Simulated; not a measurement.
# Mn2S3: one candidate structure, part 3 of 3

Aim: relax Mn2S3 from this start, tetradymite type (R-3m, No. 166), and see where it ends.

DFT PBE, scalar-relativistic, plane waves, PAW.

### 5 Changing settings: hubbard.sites [{species: Mn, l: d, u_eff: 1.0}], hubbard.double_counting fll, chi_scale 0.3

input.yaml

```yaml
crystal:
  lattice:
    - [1.7414904902, 1.0054500033, 9.2019521257]
    - [-1.7414904902, 1.0054500033, 9.2019521257]
    - [0.0, -2.0109000066, 9.2019521257]
  atoms:
    - { symbol: Mn, position: [0.3906041217, 0.3906041217, 0.3906041217], spin: 3.8 }
    - { symbol: Mn, position: [0.6093958783, 0.6093958783, 0.6093958783], spin: 3.8 }
    - { symbol: S, position: [0.0, 0.0, 0.0] }
    - { symbol: S, position: [0.2322480354, 0.2322480354, 0.2322480354] }
    - { symbol: S, position: [0.7677519646, 0.7677519646, 0.7677519646] }
basis:
  ecutwfc: 420
kpoints:
  mp_grid: { grid: [12, 12, 12] }
hamiltonian:
  xc: pbe
  hubbard: { sites: [{ species: Mn, l: d, u_eff: 1.0 }], double_counting: fll }
scf:
  occupations: { method: gaussian, width: 0.1 }
  initial_density: { chi_scale: 0.3 }
output:
  forces: true
  eigenvalues: true
  stress: true
magnetization:
  spin_polarized: true
```

Command:

```sh
$ dft run input.yaml --threads 1 --pin off --max-ram 2560MiB --backend cpu --events-out ev --progress --plain --runs-dir out
```

Log:

```text
Warning: RAYON_NUM_THREADS=1 ignored (pool sized by the plan → 1); use --threads N
basis.fft_grid_basis auto: the FFT boxes are laid along the combinations [[1, 0, -1], [0, 1, -1], [0, 0, 1]] of the cell's own vectors, 3.483, 3.483 and 9.419 Å long. The dense box has 24×24×64 points. Along the cell's own vectors, as sized, it would have 64×64×64, 7.11 times as many. Of the 12 symmetry operations that the crystal satisfies within crystal.symmetry.tolerance (time reversal apart; of a slab, those that keep its plane) the dense box along the cell's own vectors carries 12, and the one as laid loses 8 of those. basis.fft_grid_basis: typed keeps the cell's own vectors: state it where this run's energies or levels are differenced outside the engine with another run's, or held beside a run that keeps those vectors.
Mn: projections on atomic orbitals take those of the free atom [Ne] 3s2 3p6 3d5 4s2, of charge +0.00 (hamiltonian.pseudopotentials.projection_atoms); the dataset's partial waves leave at most 9.0e-7 of an orbital's norm unspanned inside its sphere
S: projections on atomic orbitals take those of the free atom [Ne] 3s2 3p4, of charge +0.00 (hamiltonian.pseudopotentials.projection_atoms); the dataset's partial waves leave at most 1.6e-7 of an orbital's norm unspanned inside its sphere
Engine: dft, x86_64-unknown-linux-gnu
Pseudopotentials: kind: paw
Pseudopotential: Mn, paw, valence charge 15, recommended cutoff 420 eV (normal), Mn.paw
Pseudopotential: S, paw, valence charge 6, recommended cutoff 420 eV (normal), S.paw
Functional definition: PBE
  parameter kappa = 0.804
  parameter beta = 0.06672455060314922
  exchange = pbe_x(kappa = kappa, mu = beta*pi^2/3)
  correlation = pbe_c(beta = beta)
Crystal: 5 atoms, lattice volume = 96.675 Å³
Basis set: ecut = 420 eV, 1903 PW (Γ), FFT grids on a1−a3, a2−a3, a3, exchange–correlation on 48×48×128 points (8 copies of the dense FFT grid, shifted against one another)
Bands: 34, of which v1, the nominal top of the filled ones, is band 24 counted from 1 (23 counted from 0)
Symmetry: 12 space group operations
Space group: R-3m (ITA 166), of the structure as read, at distance tolerance 4.6e-5 Å
Magnetic group: BNS 166.97 (UNI 1327), of the structure as read, at distance tolerance 4.6e-5 Å
k-points: 189 of 1728
Non-local potential: Mn, projectors of the file, l = 0: 3, l = 1: 2, l = 2: 3, l = 3: 1
Non-local potential: S, projectors of the file, l = 0: 2, l = 1: 2, l = 2: 2
PAW form: soft (Blöchl's): semilocal exchange-correlation on the pseudo side does not see the compensation charge
PAW one-centre angular grid: Mn, 590 points (default); XC on 64 Gauss nodes
PAW one-centre angular grid: S, 110 points (default); XC on 64 Gauss nodes
Initial density: superposition of atomic densities (chi_scale 0.3, normalization cell, long waves kept whole (reshape's long-wave potential 2.03 eV rms))
Starting moments: Σ|m| = 7.6 μB on 2 of 5 sites
Initial wavefunctions: pseudopotential atomic-orbital guess
Functional: x = pbe(κ = 0.804, μ = 0.2195149727645171), c = pbe(β = 0.06672455060314922)
SCF iter   1: F=—  HF=-10574.166146 eV  |F-HF|=—  |Δ(HF+E_count)|=         —  Δρ=5.11e-1 (↑1.66e-1 ↓5.11e-1)  dr2=6.64e2  dr2_m=3.02e1  M=0.577 μB ∫|m|=0.720 μB  β_m=0.30  ethr=3.10e-3  ⟨swp⟩=8.2  Hψ=61679  notcnv=0
preconditioner: auto → Kerker (q_TF=auto, 2.428 Å⁻¹)  [metal: Δε(μ)=0.067 eV  Ē_g=10.953 eV  σ=0.100 eV  W_gap=0.33  n_scr=30 (ndim 8)  ℏωp=21.4 eV  f_vac=0.077  D(μ)=1.48/eV (n_scr^D=4)]
spin=Collinear: Kerker preconditioning applied to the charge; magnetization (m = ρ↑ − ρ↓) channel mixes plain (no charge-response kernel on spin).
SCF iter   2: F=—  HF=-10513.930660 eV  |F-HF|=—  |Δ(HF+E_count)|=    6.02e1  Δρ=1.16e-1 (↑1.16e-1 ↓1.10e-1)  dr2=3.74e1  dr2_m=4.07e-1  M=6.313 μB ∫|m|=6.555 μB  β_m=1.00  ethr=3.10e-3  ⟨swp⟩=5.2  Hψ=42796  notcnv=0  defer=1177
SCF iter   3: F=—  HF=-10508.453302 eV  |F-HF|=—  |Δ(HF+E_count)|=    5.48e0  Δρ=5.02e-2 (↑3.30e-2 ↓5.02e-2)  dr2=2.18e1  dr2_m=3.33e-1  M=6.578 μB ∫|m|=7.002 μB  β_m=1.00  ethr=3.10e-3  ⟨swp⟩=4.0  Hψ=33416  notcnv=0  defer=1024
SCF iter   4: F=—  HF=-10507.555807 eV  |F-HF|=—  |Δ(HF+E_count)|=   8.97e-1  Δρ=7.77e-2 (↑7.77e-2 ↓2.81e-2)  dr2=1.16e1  dr2_m=6.03e-1  M=7.004 μB ∫|m|=7.362 μB  β_m=1.00  ethr=3.10e-3  ⟨swp⟩=4.1  Hψ=36696  notcnv=0  defer=1161
SCF iter   5: F=—  HF=-10505.818479 eV  |F-HF|=—  |Δ(HF+E_count)|=    1.74e0  Δρ=4.11e-2 (↑1.78e-2 ↓4.11e-2)  dr2=3.74e0  dr2_m=3.42e-1  M=7.923 μB ∫|m|=8.114 μB  β_m=1.00  ethr=3.10e-3  ⟨swp⟩=3.6  Hψ=30153  notcnv=0  defer=1019
SCF iter   6: F=—  HF=-10505.575777 eV  |F-HF|=—  |Δ(HF+E_count)|=   2.43e-1  Δρ=3.72e-2 (↑2.55e-2 ↓3.72e-2)  dr2=7.76e0  dr2_m=5.45e-2  M=7.348 μB ∫|m|=7.687 μB  β_m=0.30  ethr=3.10e-3  ⟨swp⟩=3.9  Hψ=26456  notcnv=0  defer=913
SCF iter   7: F=—  HF=-10505.090919 eV  |F-HF|=—  |Δ(HF+E_count)|=   4.85e-1  Δρ=1.90e-2 (↑1.90e-2 ↓7.41e-3)  dr2=5.75e-1  dr2_m=7.13e-2  M=7.935 μB ∫|m|=8.180 μB  β_m=1.00  ethr=3.10e-3  ⟨swp⟩=3.2  Hψ=19595  notcnv=0  defer=992
SCF iter   8: F=—  HF=-10505.273339 eV  |F-HF|=—  |Δ(HF+E_count)|=   1.82e-1  Δρ=4.70e-3 (↑3.64e-3 ↓4.70e-3)  dr2=4.75e-2  dr2_m=9.41e-3  M=7.999 μB ∫|m|=8.264 μB  β_m=1.00  ethr=1.20e-3  ⟨swp⟩=3.0  Hψ=21067  notcnv=0  defer=986
SCF iter   9: F=—  HF=-10505.356433 eV  |F-HF|=—  |Δ(HF+E_count)|=   8.31e-2  Δρ=3.43e-3 (↑3.43e-3 ↓1.77e-3)  dr2=2.15e-2  dr2_m=2.15e-3  M=8.000 μB ∫|m|=8.295 μB  β_m=1.00  ethr=9.90e-5  ⟨swp⟩=2.1  Hψ=20973  notcnv=0  defer=966
SCF iter  10: F=—  HF=-10505.424688 eV  |F-HF|=—  |Δ(HF+E_count)|=   6.83e-2  Δρ=2.35e-3 (↑8.35e-4 ↓2.35e-3)  dr2=7.23e-3  dr2_m=9.08e-4  M=8.000 μB ∫|m|=8.335 μB  β_m=0.30  ethr=4.47e-5  ⟨swp⟩=2.5  Hψ=25290  notcnv=0  defer=946
Mixer restart at iter 10: flushing history
spin-set hold released at iteration 10 (site moments contracting): the magnetisation degrees of freedom join the quasi-Newton model from the next iteration; the mixer history was flushed
SCF iter  11: F=—  HF=-10505.459381 eV  |F-HF|=—  |Δ(HF+E_count)|=   3.47e-2  Δρ=2.21e-3 (↑6.54e-4 ↓2.21e-3)  dr2=3.99e-3  dr2_m=1.47e-3  M=8.000 μB ∫|m|=8.352 μB  β_m=0.65  ethr=1.51e-5  ⟨swp⟩=1.1  Hψ=12880  notcnv=0  defer=932
SCF iter  12: F=—  HF=-10505.496331 eV  |F-HF|=—  |Δ(HF+E_count)|=   3.69e-2  Δρ=1.01e-3 (↑1.01e-3 ↓8.40e-4)  dr2=2.93e-4  dr2_m=7.38e-4  M=8.000 μB ∫|m|=8.411 μB  β_m=0.82  ethr=8.31e-6  ⟨swp⟩=2.0  Hψ=22983  notcnv=0  defer=932
SCF iter  13: F=—  HF=-10505.496761 eV  |F-HF|=—  |Δ(HF+E_count)|=   4.30e-4  Δρ=2.33e-4 (↑2.33e-4 ↓8.68e-5)  dr2=9.18e-5  dr2_m=8.23e-6  M=8.000 μB ∫|m|=8.421 μB  β_m=0.90  ethr=6.10e-7  ⟨swp⟩=2.0  Hψ=16717  notcnv=0  defer=932
SCF iter  14: F=—  HF=-10505.496809 eV  |F-HF|=—  |Δ(HF+E_count)|=   4.79e-5  Δρ=2.91e-4 (↑2.91e-4 ↓1.83e-4)  dr2=2.57e-4  dr2_m=4.04e-6  M=8.000 μB ∫|m|=8.424 μB  β_m=0.64  ethr=1.91e-7  ⟨swp⟩=2.0  Hψ=20895  notcnv=0  defer=932  recentre
SCF iter  15: F=—  HF=-10505.496775 eV  |F-HF|=—  |Δ(HF+E_count)|=   3.33e-5  Δρ=4.76e-5 (↑4.76e-5 ↓3.71e-5)  dr2=2.58e-5  dr2_m=5.70e-7  M=8.000 μB ∫|m|=8.424 μB  β_m=0.82  ethr=1.91e-7  ⟨swp⟩=2.4  Hψ=18516  notcnv=0  defer=932
SCF iter  16: F=—  HF=-10505.496781 eV  |F-HF|=—  |Δ(HF+E_count)|=   5.31e-6  Δρ=2.70e-5 (↑2.70e-5 ↓9.42e-6)  dr2=4.41e-6  dr2_m=1.24e-7  M=8.000 μB ∫|m|=8.425 μB  β_m=0.85  ethr=5.38e-8  ⟨swp⟩=2.0  Hψ=16080  notcnv=0  defer=932
SCF iter  17: F=—  HF=-10505.496781 eV  |F-HF|=—  |Δ(HF+E_count)|=   2.10e-7  Δρ=9.40e-6 (↑7.60e-6 ↓9.40e-6)  dr2=4.19e-7  dr2_m=1.12e-8  M=8.000 μB ∫|m|=8.424 μB  β_m=0.92  ethr=9.18e-9  ⟨swp⟩=2.0  Hψ=15843  notcnv=0  defer=932
SCF iter  18: F=—  HF=-10505.496781 eV  |F-HF|=—  |Δ(HF+E_count)|=   9.64e-8  Δρ=3.67e-6 (↑3.67e-6 ↓2.94e-6)  dr2=1.57e-7  dr2_m=2.19e-10  M=8.000 μB ∫|m|=8.424 μB  β_m=0.96  ethr=8.72e-10  ⟨swp⟩=2.1  Hψ=16547  notcnv=0  defer=932
iter 19 met the thresholds in force, and the SCF goes on: an eigenvalue changes by 1.12 meV, over its tolerance of 0.50 meV (output.eigenvalues, Limitations)
SCF iter  19: F=-10505.496781 eV  HF=-10505.496781 eV  |F-HF|=4.86e-8  |Δ(HF+E_count)|=   4.17e-8  Δρ=4.53e-6 (↑4.53e-6 ↓3.29e-6)  dr2=7.50e-8  dr2_m=7.79e-10  M=8.000 μB ∫|m|=8.424 μB  β_m=0.98  ethr=2.08e-10  ⟨swp⟩=12.2  Hψ=61521  notcnv=0
SCF iter  20: F=-10505.496781 eV  HF=-10505.496781 eV  |F-HF|=5.78e-10  |Δ(HF+E_count)|=   5.99e-9  Δρ=4.37e-7 (↑4.22e-7 ↓4.37e-7)  dr2=1.31e-9  dr2_m=5.61e-11  M=8.000 μB ∫|m|=8.424 μB  ethr=1.56e-10  ⟨swp⟩=2.6  Hψ=39710  notcnv=0
SCF 1 converged in 20 iterations: F = -10505.496781 eV  dr2 = 1.31e-9
SCF converged after 20 iterations
an eigenvalue changed by more than its tolerance at an iteration that met the thresholds in force, so the SCF went on 1 time: the last check found none over its tolerance
Magnetization: 8.0000 μB (28.0000 up, 20.0000 down)
Absolute magnetization: 8.4239 μB (∫|ρ↑−ρ↓|, with the PAW one-centre terms)
Spin contamination: 0.2990 ħ² per cell (⟨S²⟩ above its minimum at these occupations)
Per-site moments (μB) at R_I (Å): [(3.659606355180483, 0.9679871931619832), (3.659606355180484, 0.9679871931619837), (-0.019879825130669944, 1.0551705488493766), (-0.055155050323496824, 0.9679871931619837), (-0.05515505032349617, 0.9679871931619832)]
Free energy (F): -10505.496781 eV
Harris-Foulkes:  -10505.496781 eV  (|F-HF|=5.78e-10)
Internal energy: -10505.488471 eV  (E = F + TS)
E sigma→0 (E₀):  -10505.492626 eV
Entropy (-TS):   -0.008310 eV (-1.662 meV/atom)
Fermi energy:    7.893305 eV
--- Per-component energies (eV) ---
  E_band       = -692.955882
  E_kinetic    = 919.470004
  E_local      = -7135.384751  (includes V_loc(G=0)·N_el)
  E_nonlocal   = 580.266948
  E_hartree    = 3057.315879
  E_xc         = -515.363388
  E_vxc        = -548.809830  (∫ρ·V_xc dr)
  E_hubbard    = 0.870090  (on-site DFT+U / exact-exchange correction)
  E_vhub       = -3.655665  (the Hubbard potential's part of the band-sum identity)
  E_paw        = -4406.692110  (= ΣΔE_a)
  E_vpaw       = -619.475935  (= ΣTr[D̂ρ^β])
  E_aug_tail   = -0.000014  (compensation charges beyond the density's cutoff)
  E_ewald      = -3005.971129
  E_smearing   = -0.008310  (= −TS)
  E_closure    = -0.000000  (closes the sum)
  Σ components = -10505.496781   (vs F -10505.496781, Δ=0.00e0)
--- Forces (eV/Å), atoms counted from 1 ---
  atom   1  Mn     0.00000000    -0.00000000    -0.00619539
  atom   2  Mn     0.00000000     0.00000000     0.00619539
  atom   3  S     -0.00000000     0.00000000    -0.00000000
  atom   4  S      0.00000000     0.00000000    -0.18644887
  atom   5  S      0.00000000    -0.00000000     0.18644887
  max |Σ_I F_I| component: 5.55e-17 eV/Å
--- Stress (GPa, compression-positive) ---
        2.207882       0.000000       0.000000
        0.000000       2.207882      -0.000000
        0.000000      -0.000000       1.735596
  P = ⅓ Tr σ = 2.0505 GPa (20.505 kbar)
--- Band table (eV; the first three rows and the last of 378) ---
  k-point 0 ↑: bands = ["-74.0720", "-74.0718", "-42.8180", "-42.8143", "-42.7898", "-42.7898", "-42.7894", "-42.7894", "-6.8240", "-5.4791", "-4.9734", "1.6391", "2.8869", "2.8869", "2.8985", "3.3545", "3.3545", "4.1787", "4.1787", "4.3419", "4.3419", "4.7823", "5.7138", "6.8090", "6.8090", "7.2033", "8.5372", "8.5372", "9.1177", "9.1177", "12.0753", "12.8186", "13.9909", "14.9485"]
  k-point 1 ↑: bands = ["-74.0719", "-74.0717", "-42.8178", "-42.8142", "-42.7907", "-42.7903", "-42.7900", "-42.7896", "-6.7494", "-5.4221", "-4.9450", "1.6731", "2.7699", "2.9197", "3.0250", "3.2579", "3.3863", "4.0895", "4.1094", "4.3424", "4.3553", "4.8659", "5.6236", "6.6122", "6.7671", "7.1770", "8.2659", "8.4713", "8.7432", "9.0364", "12.4840", "13.1967", "14.3867", "14.6429"]
  k-point 2 ↑: bands = ["-74.0717", "-74.0716", "-42.8173", "-42.8141", "-42.7933", "-42.7929", "-42.7907", "-42.7902", "-6.5344", "-5.2615", "-4.8655", "1.7469", "2.6075", "3.0021", "3.0762", "3.2116", "3.4638", "3.8049", "3.9921", "4.2950", "4.3637", "4.9473", "5.4071", "6.3807", "6.6094", "6.8536", "7.7795", "8.1596", "8.2722", "8.8963", "13.0805", "13.6168", "14.5165", "15.0439"]
  k-point 188 ↓: bands = ["-69.8674", "-69.8672", "-38.6780", "-38.6765", "-38.6765", "-38.6760", "-38.6760", "-38.6731", "-6.7018", "-5.5242", "-4.8948", "2.0782", "4.7048", "4.7048", "4.8788", "5.4957", "5.4957", "5.9927", "6.8780", "6.8780", "8.5853", "8.5853", "8.9772", "8.9772", "9.2376", "9.4775", "10.2109", "10.2109", "11.1383", "11.1383", "12.8903", "14.0741", "14.4344", "15.4349"]
Occupation matrices written to <dir>
```

Wall time 3.3 min (1 thread of Intel Xeon Platinum 8259CL at 2.50GHz (Skylake/Cascade Lake), shared host); peak memory 1.4 GiB.

```tsv
run	ending	energy change	pressure (GPa)	gap (eV)	abs. moment (μB)	force (eV/Å)	cycles	time
step 4	converged	0	0.0	0.00	8.04	0.00	-	10 min
variant	converged	+184.0 meV/atom (U changed: no physical gain or loss)	2.1	0.00	8.42	0.19	20	3.3 min
```

Changing the Hubbard U and start moves the energy by +184.0 meV/atom, and the pressure goes from 0.0 to 2.1 GPa, the absolute moment goes from 8.04 to 8.42 μB and the largest force goes from 0.00 to 0.19 eV/Å. The U term adds an energy of its own, so the shift says nothing about which run is better. U shifts the shell's levels, filled ones down and empty ones up and enlarges the moments.

### 6 Results

This closing draws on all 3 parts. Changes of volume or cell count from the first structure of part 1.

Formation energies count from the elements, computed with the same settings in runs not shown here.

| quantity | value |
| --- | --- |
| cell (conventional) | a = 3.483 Å, b = 3.483 Å, c = 27.606 Å, α = 90.00°, β = 90.00°, γ = 120.00° |
| space group | R-3m (No. 166) |
| volume | 19.33 Å³/atom |
| gap on the mesh | none (metal) |
| formation energy from the elements | -0.502 eV/atom |
| largest moment | 3.50 μB |

The space group stayed R-3m, and from the first guess the volume went from 18.18 to 19.33 Å³/atom. With -0.50 eV/atom it lies under the elements, which doesn't yet make it stable against other compounds of them.
